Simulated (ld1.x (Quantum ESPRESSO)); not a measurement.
# Rh: generating and testing a PAW potential, part 2 of 2

Task: generate the file, and judge it by its errors in other configurations, its logarithmic derivatives, its ghosts and its cutoff.

ld1.x (Quantum ESPRESSO) 7.5; PBE, scalar-relativistic. The steps go on from the part before.

**3. Configuration tests**

The input, Rh.test.in:

```
 &input
   title='Rh', zed=45., rel=1, dft='PBE', iswitch=2,
   config='[Kr] 4d8 5s1 5p0'
 /
 &test
   file_pseudo='Rh.UPF', nconf=8,
   configts(1)='4d8 5s1 5p0',
   configts(2)='4d8 5s0 5p0',
   configts(3)='4d7 5s0 5p0',
   configts(4)='4d6 5s0 5p0',
   configts(5)='4d8 5s0.5 5p0',
   configts(6)='4d8.5 5s0.5 5p0',
   configts(7)='4d7 5s2 5p0',
   configts(8)='4d8 5s0 5p1'
 /
```

On the command line:

```
$ ld1.x < Rh.test.in > Rh.test.out
```

Rh.test.out, the pseudopotential blocks, each with the warnings that came before it:

```text
     ---------------------- Testing the pseudopotential ----------------------

     Rh
     scalar relativistic calculation

     atomic number is 45.00   valence charge is  9.00
     dft =SLA  PW   PBX  PBC   lsd =0 sic =0 latt =0  beta=0.20 tr2=1.0E-14
     mesh =1233 r(mesh) =  98.82371 xmin = -7.00 dx = 0.01250

     n l     nl             e AE (Ry)        e PS (Ry)    De AE-PS (Ry)
     3 2     4D   1( 8.00)       -0.43659       -0.43659        0.00000
     1 0     5S   1( 1.00)       -0.31604       -0.31604        0.00000
     2 1     5P   1( 0.00)       -0.06254       -0.06254        0.00000

     eps = 8.4E-18  iter =  4

     Etot =   -9568.237171 Ry,   -4784.118586 Ha, -130182.498677 eV
     Etotps =  -308.749230 Ry,    -154.374615 Ha,   -4200.747270 eV

     Ekin =     100.551382 Ry,      50.275691 Ha,    1368.071245 eV
     Encl =    -174.995443 Ry,     -87.497721 Ha,   -2380.934289 eV
     Ehrt =      42.693635 Ry,      21.346817 Ha,     580.876490 eV
     Ecxc =    -276.998804 Ry,    -138.499402 Ha,   -3768.760716 eV
     (Ecc =      -9.632486 Ry,      -4.816243 Ha,    -131.056643 eV)

     ---------------------- End of pseudopotential test ----------------------

     ---------------------- Testing the pseudopotential ----------------------

     Rh
     scalar relativistic calculation

     atomic number is 45.00   valence charge is  9.00
     dft =SLA  PW   PBX  PBC   lsd =0 sic =0 latt =0  beta=0.20 tr2=1.0E-14
     mesh =1233 r(mesh) =  98.82371 xmin = -7.00 dx = 0.01250

     n l     nl             e AE (Ry)        e PS (Ry)    De AE-PS (Ry)
     3 2     4D   1( 8.00)       -0.99835       -0.99795       -0.00039
     1 0     5S   1( 0.00)       -0.79233       -0.79266        0.00033
     2 1     5P   1( 0.00)       -0.45522       -0.45481       -0.00041

     eps = 7.9E-15  iter =  7

     Etot =   -9567.688836 Ry,   -4783.844418 Ha, -130175.038199 eV
     Etotps =  -308.200606 Ry,    -154.100303 Ha,   -4193.282861 eV
     dEtot_ae =       0.548335 Ry
     dEtot_ps =       0.548624 Ry,   Delta E=      -0.000289 Ry

     Ekin =     100.478874 Ry,      50.239437 Ha,    1367.084732 eV
     Encl =    -169.835350 Ry,     -84.917675 Ha,   -2310.727651 eV
     Ehrt =      37.858748 Ry,      18.929374 Ha,     515.094512 eV
     Ecxc =    -276.702879 Ry,    -138.351439 Ha,   -3764.734454 eV
     (Ecc =      -9.632486 Ry,      -4.816243 Ha,    -131.056643 eV)

     ---------------------- End of pseudopotential test ----------------------

     Warning: n=3, l=2 expected 0 nodes, found 1
     ---------------------- Testing the pseudopotential ----------------------

     Rh
     scalar relativistic calculation

     atomic number is 45.00   valence charge is  9.00
     dft =SLA  PW   PBX  PBC   lsd =0 sic =0 latt =0  beta=0.20 tr2=1.0E-14
     mesh =1233 r(mesh) =  98.82371 xmin = -7.00 dx = 0.01250

     n l     nl             e AE (Ry)        e PS (Ry)    De AE-PS (Ry)
     3 2     4D   1( 7.00)       -1.89203       -1.90186        0.00983  !
     1 0     5S   1( 0.00)       -1.44603       -1.44676        0.00074
     2 1     5P   1( 0.00)       -1.01309       -1.01661        0.00352

     eps = 6.0E-15  iter = 11

     Etot =   -9566.254826 Ry,   -4783.127413 Ha, -130155.527503 eV
     Etotps =  -306.762722 Ry,    -153.381361 Ha,   -4173.719454 eV
     dEtot_ae =       1.982345 Ry
     dEtot_ps =       1.986508 Ry,   Delta E=      -0.004163 Ry

     Ekin =      97.351689 Ry,      48.675844 Ha,    1324.537203 eV
     Encl =    -159.259289 Ry,     -79.629644 Ha,   -2166.833008 eV
     Ehrt =      30.907293 Ry,      15.453647 Ha,     420.515147 eV
     Ecxc =    -275.762415 Ry,    -137.881208 Ha,   -3751.938797 eV
     (Ecc =      -9.632486 Ry,      -4.816243 Ha,    -131.056643 eV)

     ---------------------- End of pseudopotential test ----------------------

     BEWARE! Errors in PS-KS equations
     Warning: n=1, l=0 expected 0 nodes, found 3
     Warning: n=2, l=1 expected 0 nodes, found 3
     ---------------------- Testing the pseudopotential ----------------------

     Rh
     scalar relativistic calculation

     atomic number is 45.00   valence charge is  9.00
     dft =SLA  PW   PBX  PBC   lsd =0 sic =0 latt =0  beta=0.20 tr2=1.0E-14
     mesh =1233 r(mesh) =  98.82371 xmin = -7.00 dx = 0.01250

     n l     nl             e AE (Ry)        e PS (Ry)    De AE-PS (Ry)
     3 2     4D   1( 6.00)       -2.90402       -2.90402        0.00000
     1 0     5S   1( 0.00)       -2.18179       -2.18179        0.00000
     2 1     5P   1( 0.00)       -1.66334       -1.66334        0.00000

     eps = 1.0E-28  iter =  3

     Etot =   -9563.865762 Ry,   -4781.932881 Ha, -130123.022630 eV
     Etotps =  -280.864876 Ry,    -140.432438 Ha,   -3821.361306 eV
     dEtot_ae =       4.371409 Ry
     dEtot_ps =      27.884354 Ry,   Delta E=     -23.512945 Ry

     Ekin =     -17.424108 Ry,      -8.712054 Ha,    -237.067067 eV
     Encl =       0.000000 Ry,       0.000000 Ha,       0.000000 eV
     Ehrt =       0.000000 Ry,       0.000000 Ha,       0.000000 eV
     Ecxc =    -263.440768 Ry,    -131.720384 Ha,   -3584.294240 eV
     (Ecc =      -9.632486 Ry,      -4.816243 Ha,    -131.056643 eV)

     ---------------------- End of pseudopotential test ----------------------

     ---------------------- Testing the pseudopotential ----------------------

     Rh
     scalar relativistic calculation

     atomic number is 45.00   valence charge is  9.00
     dft =SLA  PW   PBX  PBC   lsd =0 sic =0 latt =0  beta=0.20 tr2=1.0E-14
     mesh =1233 r(mesh) =  98.82371 xmin = -7.00 dx = 0.01250

     n l     nl             e AE (Ry)        e PS (Ry)    De AE-PS (Ry)
     3 2     4D   1( 8.00)       -0.70578       -0.70545       -0.00033
     1 0     5S   1( 0.50)       -0.54557       -0.54576        0.00019
     2 1     5P   1( 0.00)       -0.24778       -0.24757       -0.00021

     eps = 5.7E-15  iter =  7

     Etot =   -9568.022625 Ry,   -4784.011312 Ha, -130179.579625 eV
     Etotps =  -308.534591 Ry,    -154.267295 Ha,   -4197.826962 eV
     dEtot_ae =       0.214546 Ry
     dEtot_ps =       0.214639 Ry,   Delta E=      -0.000092 Ry

     Ekin =     100.594798 Ry,      50.297399 Ha,    1368.661947 eV
     Encl =    -172.588323 Ry,     -86.294162 Ha,   -2348.183761 eV
     Ehrt =      40.315874 Ry,      20.157937 Ha,     548.525415 eV
     Ecxc =    -276.856940 Ry,    -138.428470 Ha,   -3766.830563 eV
     (Ecc =      -9.632486 Ry,      -4.816243 Ha,    -131.056643 eV)

     ---------------------- End of pseudopotential test ----------------------

     BEWARE! Errors in PS-KS equations
     ---------------------- Testing the pseudopotential ----------------------

     Rh
     scalar relativistic calculation

     atomic number is 45.00   valence charge is  9.00
     dft =SLA  PW   PBX  PBC   lsd =0 sic =0 latt =0  beta=0.20 tr2=1.0E-14
     mesh =1233 r(mesh) =  98.82371 xmin = -7.00 dx = 0.01250

     n l     nl             e AE (Ry)        e PS (Ry)    De AE-PS (Ry)
     3 2     4D   1( 8.50)       -0.34607       -0.34607        0.00000
     1 0     5S   1( 0.50)       -0.28044       -0.19114       -0.08929  !
     2 1     5P   1( 0.00)       -0.04637       -0.04637        0.00000

     eps = 5.0E-23  iter =  4

     Etot =   -9568.283528 Ry,   -4784.141764 Ha, -130183.129390 eV
     Etotps =  -266.477904 Ry,    -133.238952 Ha,   -3625.616592 eV
     dEtot_ae =      -0.046357 Ry
     dEtot_ps =      42.271325 Ry,   Delta E=     -42.317682 Ry

     Ekin =      -3.037137 Ry,      -1.518568 Ha,     -41.322352 eV
     Encl =       0.000000 Ry,       0.000000 Ha,       0.000000 eV
     Ehrt =       0.000000 Ry,       0.000000 Ha,       0.000000 eV
     Ecxc =    -263.440768 Ry,    -131.720384 Ha,   -3584.294240 eV
     (Ecc =      -9.632486 Ry,      -4.816243 Ha,    -131.056643 eV)

     ---------------------- End of pseudopotential test ----------------------

     ---------------------- Testing the pseudopotential ----------------------

     Rh
     scalar relativistic calculation

     atomic number is 45.00   valence charge is  9.00
     dft =SLA  PW   PBX  PBC   lsd =0 sic =0 latt =0  beta=0.20 tr2=1.0E-14
     mesh =1233 r(mesh) =  98.82371 xmin = -7.00 dx = 0.01250

     n l     nl             e AE (Ry)        e PS (Ry)    De AE-PS (Ry)
     3 2     4D   1( 7.00)       -0.63794       -0.64909        0.01115  !
     1 0     5S   1( 2.00)       -0.39088       -0.38937       -0.00151
     2 1     5P   1( 0.00)       -0.09687       -0.10089        0.00403

     eps = 3.5E-15  iter = 16

     Etot =   -9568.054978 Ry,   -4784.027489 Ha, -130180.019809 eV
     Etotps =  -308.562017 Ry,    -154.281009 Ha,   -4198.200113 eV
     dEtot_ae =       0.182193 Ry
     dEtot_ps =       0.187213 Ry,   Delta E=      -0.005019 Ry

     Ekin =      98.248950 Ry,      49.124475 Ha,    1336.745063 eV
     Encl =    -171.229866 Ry,     -85.614933 Ha,   -2329.701009 eV
     Ehrt =      40.952424 Ry,      20.476212 Ha,     557.186108 eV
     Ecxc =    -276.533525 Ry,    -138.266762 Ha,   -3762.430275 eV
     (Ecc =      -9.632486 Ry,      -4.816243 Ha,    -131.056643 eV)

     ---------------------- End of pseudopotential test ----------------------

     ---------------------- Testing the pseudopotential ----------------------

     Rh
     scalar relativistic calculation

     atomic number is 45.00   valence charge is  9.00
     dft =SLA  PW   PBX  PBC   lsd =0 sic =0 latt =0  beta=0.20 tr2=1.0E-14
     mesh =1233 r(mesh) =  98.82371 xmin = -7.00 dx = 0.01250

     n l     nl             e AE (Ry)        e PS (Ry)    De AE-PS (Ry)
     3 2     4D   1( 8.00)       -0.56190       -0.56163       -0.00027
     1 0     5S   1( 0.00)       -0.40213       -0.40173       -0.00040
     2 1     5P   1( 1.00)       -0.12566       -0.12575        0.00009

     eps = 2.1E-15  iter = 11

     Etot =   -9567.972325 Ry,   -4783.986162 Ha, -130178.895262 eV
     Etotps =  -308.484162 Ry,    -154.242081 Ha,   -4197.140840 eV
     dEtot_ae =       0.264846 Ry
     dEtot_ps =       0.265068 Ry,   Delta E=      -0.000222 Ry

     Ekin =     100.625267 Ry,      50.312633 Ha,    1369.076497 eV
     Encl =    -173.779909 Ry,     -86.889954 Ha,   -2364.396109 eV
     Ehrt =      41.572293 Ry,      20.786147 Ha,     565.619865 eV
     Ecxc =    -276.901813 Ry,    -138.450906 Ha,   -3767.441093 eV
     (Ecc =      -9.632486 Ry,      -4.816243 Ha,    -131.056643 eV)

     ---------------------- End of pseudopotential test ----------------------
```

2 tests gave no usable energy difference (4d6 5s0 5p0; 4d8.5 5s0.5 5p0).

The tests as a table, with energies relative to 4d8 5s1 5p0. A star marks tests that logged a warning.

```csv
valence configuration,charge,ΔE all-electron (eV),error AE − PS (meV)
4d8 5s0 5p0,+1,7.460,-3.9
4d7 5s0 5p0 *,+2,26.971,-57
4d8 5s0.5 5p0,+0.5,2.919,-1.3
4d7 5s2 5p0,0,2.479,-68
4d8 5s0 5p1,0,3.603,-3.0
```

**4. Does it scatter like the atom?**

Taken from the files of the generation run. The phase is arctan(r·u′/u) with u = r·R, unwrapped, with energies in Ry. A pole is an energy at which the radial function vanishes at the test radius. The pseudo phase is shifted by a multiple of π to meet the all-electron one at the reference energy. Levels narrower than the energy grid can be missing from the poles. The last column is the largest difference on the grid between −1 and +1 Ry.

| channel | radius (bohr) | reference (Ry) | poles AE | poles PS | window around the reference with phases within 0.05 rad (Ry) | largest difference near zero (rad) |
| --- | --- | --- | --- | --- | --- | --- |
| s | 5.01 | -0.32 | -0.19, 1.62, 4.55 | -0.19, 1.62, 4.57 | the whole range | 0.000 |
| p | 5.01 | -0.06 | 0.26, 2.16 | 0.26, 2.27 | below 2.8 | 0.000 |
| d | 5.01 | -0.44 | -0.42, 1.05, 3.23 | -0.42, 1.05, 3.24 | below 4.4 | 0.002 |

Phases (rad) along the scan:

| E (Ry) | d AE | d PS | s AE | s PS |
| --- | --- | --- | --- | --- |
| -2.00 | 1.432 | 1.432 | 1.421 | 1.421 |
| -1.52 | 1.413 | 1.413 | 1.395 | 1.395 |
| -1.04 | 1.381 | 1.381 | 1.345 | 1.345 |
| -0.56 | 1.304 | 1.304 | 1.134 | 1.134 |
| -0.08 | -1.944 | -1.944 | -1.687 | -1.687 |
| 0.40 | -3.506 | -3.504 | -2.154 | -2.154 |
| 0.88 | -4.637 | -4.637 | -4.360 | -4.360 |
| 1.36 | -4.819 | -4.819 | -4.653 | -4.653 |
| 1.84 | -5.232 | -5.232 | -4.753 | -4.753 |
| 2.32 | -7.571 | -7.569 | -4.859 | -4.859 |
| 2.80 | -7.785 | -7.784 | -5.323 | -5.315 |
| 3.28 | -7.860 | -7.859 | -7.566 | -7.561 |
| 3.76 | -7.925 | -7.920 | -7.762 | -7.761 |
| 4.24 | -8.050 | -8.030 | -7.827 | -7.825 |
| 4.72 | -9.760 | -9.083 | -7.868 | -7.866 |

**5. Cutoff and ghost test in a Bessel basis**

This step uses the generator's waves and projectors in a separate script. Basis: spherical Bessel functions vanishing at 20 bohr, q² up to the cutoff; potential fixed at the reference.

All-electron valence levels (Ry): 5s -0.3160, 5p -0.0625, 4d -0.4366. The lowest levels of each channel (Ry) by cutoff; the last column sums, over occupied levels, occupation times the distance from the level at 400 Ry. A positive value at high cutoff is not a bound level.

| cutoff (Ry) | s #1 | s #2 | p #1 | d #1 | f #1 | Σ f·Δε (mRy) |
| --- | --- | --- | --- | --- | --- | --- |
| 8 | -2.4515 | -0.3159 | -0.0625 | -0.2874 | 0.1092 | 1193.6 |
| 12 | -2.9118 | -0.3159 | -0.0625 | -0.4036 | 0.1092 | 264.5 |
| 18 | -2.9444 | -0.3160 | -0.0625 | -0.4341 | 0.1092 | 20.0 |
| 21 | -2.9643 | -0.3160 | -0.0625 | -0.4359 | 0.1092 | 5.6 |
| 25 | -2.9794 | -0.3160 | -0.0625 | -0.4362 | 0.1092 | 3.0 |
| 35 | -2.9863 | -0.3160 | -0.0625 | -0.4365 | 0.1092 | 0.8 |
| 45 | -2.9916 | -0.3161 | -0.0625 | -0.4365 | 0.1092 | 0.4 |
| 400 | -2.9954 | -0.3161 | -0.0625 | -0.4366 | 0.1092 | 0.0 |

The sum stays within 10 mRy from 21 Ry and within 1 mRy from 35 Ry. The sum leaves out empty levels, which can need more. Ghost test: ghost state, bound below the all-electron valence or empty levels of the same l: s at -40.8 eV.

**6. What came out**

This closing draws on all 2 parts.

| quantity | value |
| --- | --- |
| cutoffs for 10 and 1 mRy, occupied levels | 21 Ry and 35 Ry |
| bound ghosts | s at -40.75 eV |
| largest test error (AE − PS) | -68 meV, for 4d7 5s2 5p0 (2 tests unsolved) |
| largest phase difference near zero energy, channels read | 0.002 rad |
| lowest eigenvalue of the overlap (Bessel basis) | 0.132 (p) |

**Reading.** It has a bound ghost (s), a state that the atom doesn't have, and that rules the file out. The worst unpolarised test, 4d7 5s2 5p0, is off by 68 meV on 2.5 eV; by total energies transferability rates as fair where solved. Of the tests 2 gave no usable energy difference, which is a warning in itself. By its cutoff, 21 Ry for the looser tolerance, it is soft on the atom at that tolerance. The slowest occupied level is 4d: taken alone it needs 21 Ry to come within 1 mRy, against 8 Ry for 5s. Near zero energy the phases of the channels with partial waves agree within 0.002 rad. All of this concerns the isolated atom, not yet a solid.

Time and hardware: the run behind this took 2.2 s of wall time on one thread of Arm Neoverse V1. The machine was shared with other jobs.
